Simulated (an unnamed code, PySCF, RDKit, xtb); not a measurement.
# Which structure has the formula AlSiHClOF?, part 2 of 2

Task: start from the formula AlSiHClOF, draw up candidate structures, narrow them down in stages, and characterise the one that lies lowest at 1000 K.

xtb, the unnamed code and PySCF; isolated molecules.

## Step 12: c738b at CCSD(T)/def2-SVP

input.yaml

```yaml
crystal:
  periodic: [false, false, false]
  atoms:
    - {symbol: Al, position_ang: [-1.236167, -2.276731, -0.884838]}
    - {symbol: Cl, position_ang: [-1.219703, -4.373798, -0.799126]}
    - {symbol: F, position_ang: [-4.812481, -0.859241, -1.449716]}
    - {symbol: O, position_ang: [-2.623909, -1.468563, -0.306804]}
    - {symbol: Si, position_ang: [-4.094010, -0.790912, 0.027135]}
    - {symbol: H, position_ang: [-0.006351, -1.474218, -1.418014]}
basis:
  gaussian: {orbitals: def2-SVP}
correlation: {method: ccsd_t, frozen_orbitals: {O: 1, Al: 5, H: 0, Cl: 5, F: 1, Si: 5}}
magnetization: {spin_polarized: false, initial_magnetization: 0}
```

Launch:

```console
$ dft run input.yaml --threads 1 --pin off --max-ram 2610MiB --events-out events.jsonl --progress --plain --runs-dir runs
```

The program printed, cut to the lines that bear on the results:

```text
Warning: RAYON_NUM_THREADS=1 ignored (pool sized by the plan → 1); use --threads N
Functional definition: HF
  name "HF"
[...]
791 factors; integrals over basis functions are off by at most 1.1e-3 eV
[...]
mean field -31701.10131379 eV, -1164.9939855034 hartree, gradient 1.6e-6 eV, S^2 0.000000; 0 other end points of the search recorded, 0 dependent functions left out
17 core orbitals not correlated: weight in the atoms' cores, before any rotation towards them, 1.000 or more for the frozen orbitals, at most 0.000 for the correlated occupied ones
reference -31701.10131379 eV, -1164.9939855034 hartree; 14, 14 occupied and 56, 56 virtual orbitals, 791 factors
second order -17.18045445 eV of doubles, -0.00000000 eV of singles
cycle   1  -17.49178241 eV  change   -3.1e-1 eV  update   1.1e-1
[...]
cycle   9  -18.06903362 eV  change   -1.4e-5 eV  update   2.4e-5
perturbative correction -0.38559470 eV, -0.0141703438 hartree
Total energy: -31719.55594210 eV, -1165.6721805850 hartree
```

Run time: 8.1 s. Hardware: 1 thread of Intel Xeon Platinum 8259CL at 2.50GHz (Skylake/Cascade Lake), shared host; peak memory 0.25 GiB.

For c934a the log finds that unrestricted Hartree-Fock orbitals lie lower, a sign to watch the closed-shell reference there.

## Step 13: The ranking

Energies in kcal/mol from c738b; G adds the thermal terms to the CCSD(T)/def2-SVP + MP2/def2-TZVPP - MP2/def2-SVP energy.

| label | SMILES | spin | B3LYP-D3(BJ)/def2-SVP | HF/def2-SVP | MP2/def2-SVP | CCSD(T)/def2-SVP + MP2/def2-TZVPP - MP2/def2-SVP | G | share at equilibrium | T1 |
| --- | --- | --- | --- | --- | --- | --- | --- | --- | --- |
| c738b | F[Si][O][AlH][Cl] | singlet | 0.0 | 0.0 | 0.0 | 0.0 | 0.0 | 93.5 % | 0.015 |
| c985 | [F][AlH]1[O][Si][Cl]1 ‡ | singlet | -3.6 | 2.8 | -3.4 | -1.9 | 5.6 | 5.6 % | 0.016 |
| c934a | [F][Al]([Cl])[O][SiH] | singlet | 7.1 | 4.5 | 5.4 | 7.6 | 9.2 | 0.9 % | 0.015 |

‡ marks the bonded skeleton alone, with all bonds drawn single: no Lewis structure was assigned that passes a check against the bond lengths.

Lowest found: c738b, `F[Si][O][AlH][Cl]`, a singlet of point group C1. Bond lengths: Al1–Cl2 2.099 Å, Al1–O4 1.707 Å, F3–Si5 1.644 Å, O4–Si5 1.653 Å, Al1–H6 1.562 Å. Angles: Cl2–Al1–O4 117.8°, Al1–O4–Si5 170.3°, F3–Si5–O4 101.0°, Cl2–Al1–H6 121.4°, O4–Al1–H6 120.8°.

```xyz
6

Al   -1.2362   -2.2767   -0.8848
Cl   -1.2197   -4.3738   -0.7991
F    -4.8125   -0.8592   -1.4497
O    -2.6239   -1.4686   -0.3068
Si   -4.0940   -0.7909    0.0271
H    -0.0064   -1.4742   -1.4180
```

## Step 14: Density, orbitals and dipole (PBE0/def2-TZVPD)

input.yaml

```yaml
crystal:
  periodic: [false, false, false]
  atoms:
    - symbol: Al
      position_ang: [-1.236167, -2.276731, -0.884838]
    - symbol: Cl
      position_ang: [-1.219703, -4.373798, -0.799126]
    - symbol: F
      position_ang: [-4.812481, -0.859241, -1.449716]
    - symbol: O
      position_ang: [-2.623909, -1.468563, -0.306804]
    - symbol: Si
      position_ang: [-4.094010, -0.790912, 0.027135]
    - symbol: H
      position_ang: [-0.006351, -1.474218, -1.418014]
basis:
  gaussian: {orbitals: def2-TZVPD}
hamiltonian: {xc: pbe0}
output: {forces: true, orbitals: {seedname: orbitals}}
```

Launch:

```console
$ dft run input.yaml --threads 1 --pin off --max-ram 2610MiB --events-out events.jsonl --progress --plain --runs-dir runs
```

The program printed, cut to the lines that bear on the results:

```text
Warning: RAYON_NUM_THREADS=1 ignored (pool sized by the plan → 1); use --threads N
Functional definition: PBE0
  name "PBE0"
[...]
1330 factors; their error is unknown
[...]
mean field -31770.60475815 eV, -1167.5481899727 hartree, gradient 7.2e-5 eV, S^2 0.000000; 0 other end points of the search recorded, 0 dependent functions left out
[...]
reference -31770.60480632 eV, -1167.5481917428 hartree; 31, 31 occupied and 190, 190 virtual orbitals, 1330 factors
[...]
Atom 1 at    -1.219703    -4.373798    -0.799126 Å, force     0.004577     0.225191    -0.009432 eV/Å
Atom 2 at    -4.812481    -0.859241    -1.449716 Å, force     0.302951     0.042630     0.672659 eV/Å
Atom 3 at    -2.623909    -1.468563    -0.306804 Å, force    -0.426179     0.164021     0.058003 eV/Å
Atom 4 at    -4.094010    -0.790912     0.027135 Å, force     0.547778    -0.444752    -0.898210 eV/Å
Atom 5 at    -0.006351    -1.474218    -1.418014 Å, force     0.009014     0.001528    -0.002430 eV/Å
Dipole moment:     0.259807     0.155503     0.118124 e Å
```

It took 20 s on 1 thread of Intel Xeon Platinum 8259CL at 2.50GHz (Skylake/Cascade Lake), shared host; peak memory 0.6 GiB.

## Step 15: Frequencies after a tight-binding relaxation (GFN2-xTB)

start.xyz

```xyz
6
c738b
Al    -1.236167    -2.276731    -0.884838
Cl    -1.219703    -4.373798    -0.799126
F     -4.812481    -0.859241    -1.449716
O     -2.623909    -1.468563    -0.306804
Si    -4.094010    -0.790912     0.027135
H     -0.006351    -1.474218    -1.418014
```

Launch:

```console
$ xtb start.xyz --gfn 2 --ohess tight
```

The program printed, cut to the lines that bear on the results:

```text
[...]
         ::                     SUMMARY                     ::
         :::::::::::::::::::::::::::::::::::::::::::::::::::::
         :: total energy             -16.884422330154 Eh    ::
         :: gradient norm              0.000144736265 Eh/a0 ::
         :: HOMO-LUMO gap              3.773835797110 eV    ::
         ::.................................................::
         :: SCC energy               -16.943926652471 Eh    ::
         :: -> isotropic ES            0.071507663498 Eh    ::
         :: -> anisotropic ES         -0.000039005872 Eh    ::
         :: -> anisotropic XC         -0.011638054790 Eh    ::
         :: -> dispersion             -0.004134559335 Eh    ::
         :: repulsion energy           0.059504322317 Eh    ::
         :: add. restraining           0.000000000000 Eh    ::
         :: total charge              -0.000000000000 e     ::
         :::::::::::::::::::::::::::::::::::::::::::::::::::::
[...]
          | TOTAL ENERGY              -16.884422330169 Eh   |
          | TOTAL ENTHALPY            -16.861196040119 Eh   |
          | TOTAL FREE ENERGY         -16.902041080395 Eh   |
          | GRADIENT NORM               0.000145002580 Eh/α |
[...]
```

## Step 16: Electronic excitations (TD-CAM-B3LYP/def2-SVPD)

An in-house driver calls PySCF's response routines at TD-CAM-B3LYP/def2-SVPD; it has no typed input.

The program printed:

```text
coarse grid: 7664 points
cycle   1  E = -1167.2319999400  dE =  2.310e-01  |g| = 9.322e-01  |ddm| = 3.404e+00
cycle   2  E = -1167.0263585340  dE =  2.056e-01  |g| = 1.430e+00  |ddm| = 2.333e+00
cycle   3  E = -1167.4033119071  dE = -3.770e-01  |g| = 1.065e-01  |ddm| = 1.118e+00
cycle   4  E = -1167.4053289600  dE = -2.017e-03  |g| = 6.210e-02  |ddm| = 1.943e-01
cycle   5  E = -1167.4060040793  dE = -6.751e-04  |g| = 1.574e-02  |ddm| = 5.254e-02
cycle   6  E = -1167.4060549627  dE = -5.088e-05  |g| = 2.709e-03  |ddm| = 2.242e-02
cycle   7  E = -1167.4060571744  dE = -2.212e-06  |g| = 4.328e-04  |ddm| = 5.981e-03
final grid: 63752 points
cycle   8  E = -1167.5499525758  dE = -6.476e-06  |g| = 1.547e-03  |ddm| = 1.982e-02
cycle   9  E = -1167.5499525988  dE = -2.301e-08  |g| = 1.635e-03  |ddm| = 4.302e-03
cycle  10  E = -1167.5499530903  dE = -4.915e-07  |g| = 3.233e-04  |ddm| = 1.837e-03
cycle  11  E = -1167.5499531100  dE = -1.972e-08  |g| = 9.091e-05  |ddm| = 4.290e-04
cycle  12  E = -1167.5499531118  dE = -1.784e-09  |g| = 3.065e-05  |ddm| = 1.310e-04
cycle  13  E = -1167.5499531120  dE = -1.762e-10  |g| = 1.056e-05  |ddm| = 3.437e-05
converged SCF energy = -1167.5499531120

Static polarisability (au): isotropic 68.498, principal 57.951 67.023 80.521

Singlet excitations
state   eV       nm        f      main configurations
  1   5.3409    232.1   0.12795   H->L 0.98
  2   6.3974    193.8   0.02258   H->L+1 0.92
  3   6.8702    180.5   0.17356   H->L+2 0.86
  4   7.0816    175.1   0.01269   H-1->L+1 0.90
  5   7.1685    173.0   0.00277   H-4->L 0.80, H-2->L 0.16
  6   7.3967    167.6   0.00710   H-3->L+1 0.93
  7   7.5709    163.8   0.09619   H->L+5 0.31, H-3->L 0.21, H-5->L 0.09
  8   7.6329    162.4   0.10902   H-2->L+1 0.78

Triplet excitations (Tamm-Dancoff, eV): 3.0923 5.7375 6.2216
```

The roots found:

| excited state | energy (eV) | strength |
| --- | --- | --- |
| 1 | 5.341 | 0.1280 |
| 2 | 6.397 | 0.0226 |
| 3 | 6.870 | 0.1736 |
| 4 | 7.082 | 0.0127 |
| 5 | 7.168 | 0.0028 |
| 6 | 7.397 | 0.0071 |
| 7 | 7.571 | 0.0962 |
| 8 | 7.633 | 0.1090 |

## Step 17: NMR shieldings (GIAO PBE0/pcSseg-1)

An in-house driver calls PySCF's response routines at GIAO PBE0/pcSseg-1; it has no typed input.

The program printed:

```text
coarse grid: 7664 points
cycle   1  E = -1167.1593672925  dE =  3.210e-01  |g| = 9.786e-01  |ddm| = 2.413e+00
cycle   2  E = -1166.7202503447  dE =  4.391e-01  |g| = 1.794e+00  |ddm| = 1.529e+00
cycle   3  E = -1167.3253040898  dE = -6.051e-01  |g| = 2.034e-01  |ddm| = 1.046e+00
cycle   4  E = -1167.3328034754  dE = -7.499e-03  |g| = 9.475e-02  |ddm| = 1.998e-01
cycle   5  E = -1167.3341016701  dE = -1.298e-03  |g| = 2.249e-02  |ddm| = 4.892e-02
cycle   6  E = -1167.3342036468  dE = -1.020e-04  |g| = 4.368e-03  |ddm| = 2.201e-02
cycle   7  E = -1167.3342073185  dE = -3.672e-06  |g| = 4.567e-04  |ddm| = 3.663e-03
final grid: 63752 points
cycle   8  E = -1167.3754335444  dE = -9.429e-06  |g| = 8.047e-03  |ddm| = 8.820e-03
cycle   9  E = -1167.3754085212  dE =  2.502e-05  |g| = 1.411e-02  |ddm| = 1.094e-02
cycle  10  E = -1167.3754437838  dE = -3.526e-05  |g| = 8.324e-04  |ddm| = 7.533e-03
cycle  11  E = -1167.3754438860  dE = -1.023e-07  |g| = 2.076e-04  |ddm| = 6.338e-04
cycle  12  E = -1167.3754438937  dE = -7.705e-09  |g| = 5.244e-05  |ddm| = 1.655e-04
cycle  13  E = -1167.3754438941  dE = -3.458e-10  |g| = 1.774e-05  |ddm| = 3.792e-05
converged SCF energy = -1167.3754438941

GIAO shielding tensors (ppm)
atom      isotropic    diamagn.    paramagn.     s11        s22        s33       span
  0 Al     429.767     793.683    -363.916    398.073    405.742    485.485     87.412
  1 Cl     907.873    1147.724    -239.851    764.589    880.075   1078.955    314.366
  2 F      121.822     472.412    -350.590   -161.123    173.166    353.423    514.546
  3 O       92.790     395.276    -302.486    -82.479     81.866    278.982    361.461
  4 Si     319.977     875.365    -555.388    118.845    326.022    515.065    396.220
  5 H       26.777      29.034      -2.257     22.773     24.570     32.989     10.217
```

Isotropic shieldings, averaged over atoms that the bond graph makes equivalent (absolute, not shifts):

| atoms | shielding (ppm) |
| --- | --- |
| Al1 | 429.8 |
| Cl2 | 907.9 |
| F3 | 121.8 |
| O4 | 92.8 |
| Si5 | 320.0 |
| H6 | 26.78 |

## Step 18: The cation at the same geometry (PBE0/def2-TZVPD)

input.yaml

```yaml
basis:
  gaussian:
    orbitals: def2-TZVPD
crystal:
  periodic: [false, false, false]
  atoms:
    - {symbol: Al, position_ang: [-1.236167, -2.276731, -0.884838]}
    - {symbol: Cl, position_ang: [-1.219703, -4.373798, -0.799126]}
    - {symbol: F, position_ang: [-4.812481, -0.859241, -1.449716]}
    - {symbol: O, position_ang: [-2.623909, -1.468563, -0.306804]}
    - {symbol: Si, position_ang: [-4.094010, -0.790912, 0.027135]}
    - {symbol: H, position_ang: [-0.006351, -1.474218, -1.418014]}
total_charge: 1
magnetization:
  spin_polarized: true
  initial_magnetization: 1
hamiltonian:
  xc: {name: PBE0}
```

Launch:

```console
$ dft run input.yaml --threads 1 --pin off --max-ram 2610MiB --events-out events.jsonl --progress --plain --runs-dir runs
```

The program printed, cut to the lines that bear on the results:

```text
Warning: RAYON_NUM_THREADS=1 ignored (pool sized by the plan → 1); use --threads N
[... 2 set-up lines as earlier in the session ...]
[...]
1330 factors; their error is unknown
[...]
mean field -31760.64170322 eV, -1167.1820544571 hartree, gradient 2.8e-5 eV, S^2 0.755251; 4 other end points of the search recorded, 0 dependent functions left out
reference -31760.64174927 eV, -1167.1820561495 hartree; 31, 30 occupied and 190, 191 virtual orbitals, 1330 factors
Total energy: -31760.64174927 eV, -1167.1820561495 hartree
```

It took 43 s on 1 thread of Intel Xeon Platinum 8259CL at 2.50GHz (Skylake/Cascade Lake), shared host; peak memory 0.8 GiB.

Difference from the parent: 9.96 eV.

## Step 19: The anion at the same geometry (PBE0/def2-TZVPD)

Edit input.yaml of step 18 so:

```diff
@@ -1,4 +1 @@
-basis:
-  gaussian:
-    orbitals: def2-TZVPD
 crystal:
@@ -12,7 +9,7 @@
     - {symbol: H, position_ang: [-0.006351, -1.474218, -1.418014]}
-total_charge: 1
-magnetization:
-  spin_polarized: true
-  initial_magnetization: 1
-hamiltonian:
-  xc: {name: PBE0}
+basis:
+  gaussian: {orbitals: def2-TZVPD}
+total_charge: -1
+magnetization: {spin_polarized: true, initial_magnetization: 1}
+hamiltonian: {xc: pbe0}
+scf: {lower_state_search: "off"}
```

Launch:

```console
$ dft run input.yaml --threads 1 --pin off --max-ram 2610MiB --events-out events.jsonl --progress --plain --runs-dir runs
```

The program printed, cut to the lines that bear on the results:

```text
Warning: RAYON_NUM_THREADS=1 ignored (pool sized by the plan → 1); use --threads N
[... 2 set-up lines as earlier in the session ...]
[...]
1330 factors; their error is unknown
[...]
mean field -31770.71771000 eV, -1167.5523408766 hartree, gradient 2.4e-6 eV, S^2 0.758000; 0 other end points of the search recorded, 0 dependent functions left out
reference -31770.71775440 eV, -1167.5523425084 hartree; 32, 31 occupied and 189, 190 virtual orbitals, 1330 factors
Total energy: -31770.71775440 eV, -1167.5523425084 hartree
Checks for a lower state left out: stability, starts, cluster_reference, orbital_swaps, neighbouring_geometries, increment
```

It took 29 s on 1 thread of Intel Xeon Platinum 8259CL at 2.50GHz (Skylake/Cascade Lake), shared host; peak memory 0.74 GiB.

Parent less the species with the added electron: 0.11 eV.

## Step 20: The triplet at the same geometry (PBE0/def2-TZVPD)

Edit input.yaml of step 19 so:

```diff
@@ -11,5 +11,3 @@
   gaussian: {orbitals: def2-TZVPD}
-total_charge: -1
-magnetization: {spin_polarized: true, initial_magnetization: 1}
+magnetization: {spin_polarized: true, initial_magnetization: 2}
 hamiltonian: {xc: pbe0}
-scf: {lower_state_search: "off"}
```

Launch:

```console
$ dft run input.yaml --threads 1 --pin off --max-ram 2610MiB --events-out events.jsonl --progress --plain --runs-dir runs
```

The program printed, cut to the lines that bear on the results:

```text
Warning: RAYON_NUM_THREADS=1 ignored (pool sized by the plan → 1); use --threads N
[... 2 set-up lines as earlier in the session ...]
[...]
1330 factors; their error is unknown
[...]
mean field -31767.62214489 eV, -1167.4385809571 hartree, gradient 3.5e-5 eV, S^2 2.001826; 0 other end points of the search recorded, 0 dependent functions left out
reference -31767.62219354 eV, -1167.4385827448 hartree; 32, 30 occupied and 189, 191 virtual orbitals, 1330 factors
Total energy: -31767.62219354 eV, -1167.4385827448 hartree
```

Wall time 23 s (1 thread of Intel Xeon Platinum 8259CL at 2.50GHz (Skylake/Cascade Lake), shared host); peak memory 0.73 GiB.

It lies 2.98 eV above the singlet.

## Step 21: Stability of the closed-shell solution (PBE0/def2-SVP)

input.py

```python
# F[Si][O][AlH][Cl]
from pyscf import gto, dft

mol = gto.Mole()
mol.atom = [
    ('Al', (-1.236167, -2.276731, -0.884838)),
    ('Cl', (-1.219703, -4.373798, -0.799126)),
    ('F', (-4.812481, -0.859241, -1.449716)),
    ('O', (-2.623909, -1.468563, -0.306804)),
    ('Si', (-4.094010, -0.790912, 0.027135)),
    ('H', (-0.006351, -1.474218, -1.418014)),
]
mol.max_memory = 1860
mol.charge = 0
mol.verbose = 3
mol.spin = 0
mol.basis = 'def2-svp'
mol.build()

calc0 = dft.RKS(mol)
calc0.xc = 'pbe0'
calc0 = calc0.density_fit(auxbasis='def2-universal-jkfit')
calc0.grids.level = 3
calc0.max_cycle = 100
calc0.kernel()
if not calc0.converged:
    calc0 = calc0.newton().run(calc0.mo_coeff, calc0.mo_occ)

e_final = calc0.e_tot
print('Final energy', e_final)
mo_i, mo_e, stable_i, stable_e = calc0.stability(internal=True, external=True, return_status=True)
print('stable: internal', stable_i, 'external', stable_e)
```

Launch:

```console
$ OMP_NUM_THREADS=1 python input.py
```

The program printed:

```text
converged SCF energy = -1166.97349358436
Final energy -1166.9734935843574
<class 'pyscf.df.df_jk.DFRKS'> wavefunction is stable in the internal stability analysis
<class 'pyscf.df.df_jk.DFRKS'> wavefunction is stable in the real -> complex stability analysis
<class 'pyscf.df.df_jk.DFRKS'> wavefunction is stable in the RHF/RKS -> UHF/UKS stability analysis
stable: internal True external True
```

## Step 22: Outcome

What follows sums up all 2 parts.

```
                                                        quantity                                                                                value
                                          lowest structure found                                                       F[Si][O][AlH][Cl], singlet, C1
                                                   next finalist                           [F][AlH]1[O][Si][Cl]1 ‡, singlet, 5.6 kcal/mol higher in G
                       share at equilibrium, among the finalists                                                                               93.5 %
                                                          funnel  71 starts, 49 minima at GFN2-xTB, 16 screening runs, 2 rescued, 6 relaxed, 3 ranked
harmonic wavenumbers, lowest and highest (B3LYP-D3(BJ)/def2-SVP)                                                                     25 and 2024 cm⁻¹
                             rotational constants, same geometry                                                        0.2142, 0.03216, 0.03065 cm⁻¹
                                 dipole moment (PBE0/def2-TZVPD)                                                                               1.56 D
                                   HOMO energy (PBE0/def2-TZVPD)                                                                             -7.78 eV
                                   LUMO energy (PBE0/def2-TZVPD)                                                                             -1.83 eV
                                 HOMO–LUMO gap (PBE0/def2-TZVPD)                                                                              5.95 eV
                      lowest excitation (TD-CAM-B3LYP/def2-SVPD)                                                                  5.34 eV (f = 0.128)
                    strongest of the states computed, same level                                                                  6.87 eV (f = 0.174)
             lowest triplet excitation, same level, Tamm-Dancoff                                                                              3.09 eV
                                      vertical ionisation energy                                                                              9.96 eV
                                      vertical electron affinity                                                                              0.11 eV
                                   vertical triplet less singlet                                                                             +2.98 eV
```

In words: `F[Si][O][AlH][Cl]` comes out lowest. Among the finalists first place is clear (5.6 kcal/mol); structures outside the list aren't covered. The thermal terms turn the order: in electronic energy alone `[F][AlH]1[O][Si][Cl]1` ‡ is lowest. HF/def2-SVP already puts its bonding pattern lowest among the structures in one piece; B3LYP-D3(BJ)/def2-SVP and MP2/def2-SVP favour the singlet [F][AlH]1[O][Si][Cl]1 ‡. 2 minima inside the window were never screened. The search is not exhaustive (a finite list of starts, one conformer a finalist), so a lower isomer can't be ruled out. Patterns outside the rules of the enumeration were met only by chance. The lowest isomer need not be the one that is made and kept in a bottle, which depends on barriers.

‡ marks the bonded skeleton alone, with all bonds drawn single: no Lewis structure was assigned that passes a check against the bond lengths.
